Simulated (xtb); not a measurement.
# GFN0-xTB run of C2H8AlN (SMILES C=[CH][AlH2-][NH3+])

What is the energy change on altering one bond length of C2H8AlN at GFN0-xTB? 

The results are computed with xtb 6.7.1.

14 further runs of the same task are left out: 14 set aside as unsound or not needed.

## (1) The molecule

C2H8AlN has 12 atoms, charge 0, and is taken as a singlet. SMILES: `C=[CH][AlH2-][NH3+]`. The shape comes from GFN2-xTB, which is rough for such elements, and wasn't checked as a minimum. This is one conformer, not always the lowest.

Bond lengths: C1–C2 1.336 Å, C2–Al3 1.994 Å, Al3–N4 2.072 Å, C1–H5 1.084 Å, C1–H6 1.085 Å, C2–H7 1.094 Å, Al3–H8 1.569 Å, Al3–H9 1.566 Å, N4–H10 1.017 Å, N4–H11 1.017 Å, N4–H12 1.017 Å. Some angles: C1–C2–Al3 114.7°, C2–Al3–N4 102.6°, C1–C2–H7 115.3°, Al3–C2–H7 129.8°, C2–C1–H5 120.2°, C2–C1–H6 124.8°, C2–Al3–H8 121.5°, C2–Al3–H9 116.4°, N4–Al3–H8 94.3°, N4–Al3–H9 97.5°.

## (2) Energy and gradient at GFN0-xTB

Contents of coord:

```
$coord
     -2.419019514872      3.500698748608      0.638443971205  c
     -0.100401149001      2.529681876730      0.411601247205  c
      0.204562852991     -1.080148555575      1.445697177122  al
      1.742554254040     -2.752442792301     -1.742081822509  n
     -3.980802567830      2.311078358634      1.225109446595  h
     -2.910650663455      5.453314958661      0.254961848735  h
      1.365081460646      3.865585966012     -0.174535104870  h
      2.373118067305     -1.996779109586      3.247702215043  h
     -2.309075248941     -2.641119026299      1.525783770284  h
      1.995021664290     -4.623649600906     -1.386359776809  h
      3.452000506376     -1.989409177700     -2.178306201117  h
      0.587648132975     -2.576792749017     -3.268073462667  h
$end
```

Run with:

```bash
$ xtb --gfn 0 --grad --json -- coord > xtb.out 2> xtb.err
```

What it wrote:

```text
* xtb version 6.7.1
   ID    Z sym.   atoms
    1    6 c      1, 2
    2   13 al     3
    3    7 n      4
    4    1 h      5-12

           -------------------------------------------------
          |                Calculation Setup                |
           -------------------------------------------------

          program call               : xtb --gfn 0 --grad --json -- coord
          coordinate file            : coord
          omp threads                :                     1

           -------------------------------------------------
          |                 G F N 0 - x T B                 |
           -------------------------------------------------

      * Hamiltonian:
        H0-scaling (s, p, d)           2.000000    2.486800    2.270000
        zeta-weighting                 1.000000
      * Dispersion:
        s8                             2.850000
        a1                             0.800000
        a2                             4.600000
        s9                             0.000000
      * Repulsion:
        kExp                           1.500000
        rExp                           1.000000
      * Coulomb:
        alpha                          0.000000
        third order                    atomic
        anisotropic                    false
      * Polar bond correction:
        rad-shift                      0.053700
        strength                      -0.012900
        en-exp                         3.484700
        en-scale                       0.509700

          ...................................................
          :                      SETUP                      :
          :.................................................:
          :  # basis functions                  38          :
          :  # atomic orbitals                  37          :
          :  # shells                           25          :
          :  # electrons                        24          :
          :  electronic temp.          300.0000000     K    :
          :  accuracy                    1.0000000          :
          :  -> integral cutoff          0.2500000E+02      :
          :  -> integral neglect         0.1000000E-07      :
          ...................................................
  Checking positiv definite overlap ...  done.

         #    Occupation            Energy/Eh            Energy/eV
      -------------------------------------------------------------
         1        2.0000           -0.6989144             -19.0184
       ...           ...                  ...                  ...
         6        2.0000           -0.5494709             -14.9519
         7        2.0000           -0.5189669             -14.1218
         8        2.0000           -0.5105572             -13.8930
         9        2.0000           -0.5087828             -13.8447
        10        2.0000           -0.4788372             -13.0298
        11        2.0000           -0.4513194             -12.2810
        12        2.0000           -0.4338299             -11.8051 (HOMO)
        13                         -0.2751061              -7.4860 (LUMO)
        14                         -0.2221061              -6.0438
        15                         -0.1899319              -5.1683
        16                         -0.1653948              -4.5006
        17                         -0.1650576              -4.4914
       ...                                ...                  ...
        37                          1.6941938              46.1014
      -------------------------------------------------------------
                  HL-Gap            0.1587238 Eh            4.3191 eV
             Fermi-level            0.0000000 Eh            0.0000 eV

 EHT (total)                   0 d,  0 h,  0 min,  0.003 sec
 EHT setup                      ...        0 min,  0.000 sec (  3.347%)
 Coordination number            ...        0 min,  0.000 sec (  1.263%)
 EEQ model density              ...        0 min,  0.000 sec (  1.250%)
 D4 Dispersion                  ...        0 min,  0.000 sec (  4.185%)
 Integral evaluation            ...        0 min,  0.001 sec ( 29.734%)
 Cholesky factorization         ...        0 min,  0.000 sec (  1.355%)
 Zeroth order Hamiltonian       ...        0 min,  0.000 sec ( 10.777%)
 Gradient calculation           ...        0 min,  0.001 sec ( 45.710%)

         :::::::::::::::::::::::::::::::::::::::::::::::::::::
         ::                     SUMMARY                     ::
         :::::::::::::::::::::::::::::::::::::::::::::::::::::
         :: total energy             -12.956837480077 Eh    ::
         :: gradient norm              0.029071844585 Eh/a0 ::
         :: HOMO-LUMO gap              4.319093649194 eV    ::
         ::.................................................::
         :: H0 energy                -13.030694249975 Eh    ::
         :: repulsion energy           0.181071845875 Eh    ::
         :: electrostat energy        -0.104612824610 Eh    ::
         :: -> Gsolv                   0.000000000000 Eh    ::
         ::    -> Gsasa                0.000000000000 Eh    ::
         ::    -> Gshift               0.000000000000 Eh    ::
         :: dispersion energy         -0.002602251367 Eh    ::
         :: short-range corr.         -0.000000000000 Eh    ::
         :: add. restraining           0.000000000000 Eh    ::
         :: total charge              -0.000000000000 e     ::
         :::::::::::::::::::::::::::::::::::::::::::::::::::::

           -------------------------------------------------
          |                Property Printout                |
           -------------------------------------------------

    * Orbital Energies and Occupations

         #    Occupation            Energy/Eh            Energy/eV
      -------------------------------------------------------------
         1        2.0000           -0.6989144             -19.0184
         2        2.0000           -0.6383877             -17.3714
         3        2.0000           -0.5953120             -16.1993
         4        2.0000           -0.5665925             -15.4178
         5        2.0000           -0.5643763             -15.3575
         6        2.0000           -0.5494709             -14.9519
         7        2.0000           -0.5189669             -14.1218
         8        2.0000           -0.5105572             -13.8930
         9        2.0000           -0.5087828             -13.8447
        10        2.0000           -0.4788372             -13.0298
        11        2.0000           -0.4513194             -12.2810
        12        2.0000           -0.4338299             -11.8051 (HOMO)
        13                         -0.2751061              -7.4860 (LUMO)
        14                         -0.2221061              -6.0438
        15                         -0.1899319              -5.1683
        16                         -0.1653948              -4.5006
        17                         -0.1650576              -4.4914
        18                         -0.1537997              -4.1851
        19                         -0.1158010              -3.1511
        20                         -0.1098589              -2.9894
        21                         -0.1051025              -2.8600
        22                         -0.0821645              -2.2358
        23                         -0.0605507              -1.6477
       ...                                ...                  ...
        37                          1.6941938              46.1014
      -------------------------------------------------------------
                  HL-Gap            0.1587238 Eh            4.3191 eV
             Fermi-level            0.0000000 Eh            0.0000 eV

     #   Z          covCN         q      C6AA      α(0)
     1   6 c        2.906    -0.302    38.368    10.125
     2   6 c        2.741    -0.191    34.811     9.629
     3  13 al       3.411     0.339   138.357    22.905
     4   7 n        3.326    -1.309    69.468    12.480
     5   1 h        0.925     0.131     1.524     1.930
     6   1 h        0.925     0.133     1.509     1.921
     7   1 h        0.924     0.126     1.564     1.956
     8   1 h        0.876    -0.015     3.341     2.862
     9   1 h        0.877    -0.015     3.354     2.867
    10   1 h        0.860     0.361     0.556     1.168
    11   1 h        0.860     0.368     0.542     1.154
    12   1 h        0.860     0.373     0.532     1.143

 Mol. C6AA /au·bohr⁶  :       1722.327082
 Mol. C8AA /au·bohr⁸  :      62850.481275
 Mol. α(0) /au        :         70.140086

Wiberg/Mayer (AO) data.
largest (>0.10) Wiberg bond orders for each atom

 ---------------------------------------------------------------------------
     #   Z sym  total        # sym  WBO       # sym  WBO       # sym  WBO
 ---------------------------------------------------------------------------
     1   6 c    3.984 --     2 c    1.956     6 h    0.972     5 h    0.960
     2   6 c    3.797 --     1 c    1.956     7 h    0.970     3 al   0.839
     3  13 al   3.210 --     9 h    0.881     8 h    0.872     2 c    0.839
                             4 n    0.456
     4   7 n    3.367 --    12 h    0.961    11 h    0.961    10 h    0.955
                             3 al   0.456
     5   1 h    0.989 --     1 c    0.960
     6   1 h    0.991 --     1 c    0.972
     7   1 h    0.998 --     2 c    0.970
     8   1 h    0.891 --     3 al   0.872
     9   1 h    0.891 --     3 al   0.881
    10   1 h    0.969 --     4 n    0.955
    11   1 h    0.969 --     4 n    0.961
    12   1 h    0.970 --     4 n    0.961
 ---------------------------------------------------------------------------

Topologies differ in total number of bonds
Writing topology from bond orders to xtbtopo.mol

 dipole moment from electron density (au)
     X       Y       Z
   0.7702  -0.6479  -2.1190  total (Debye):    5.963

           -------------------------------------------------
          | TOTAL ENERGY              -12.956837480077 Eh   |
          | GRADIENT NORM               0.029071844585 Eh/α |
          | HOMO-LUMO GAP               4.319093649194 eV   |
           -------------------------------------------------

------------------------------------------------------------------------
------------------------------------------------------------------------
 total:
 * wall-time:     0 d,  0 h,  0 min,  0.012 sec
 *  cpu-time:     0 d,  0 h,  0 min,  0.012 sec
 * ratio c/w:     1.000 speedup
 SCF:
 * wall-time:     0 d,  0 h,  0 min,  0.003 sec
 *  cpu-time:     0 d,  0 h,  0 min,  0.003 sec
 * ratio c/w:     0.999 speedup
```

Standard error:

```text
normal termination of xtb
```

It took 0.039 s on 1 thread of Intel Xeon Platinum 8488C (Sapphire Rapids), shared host.

(Continued in part 2 of 2.)
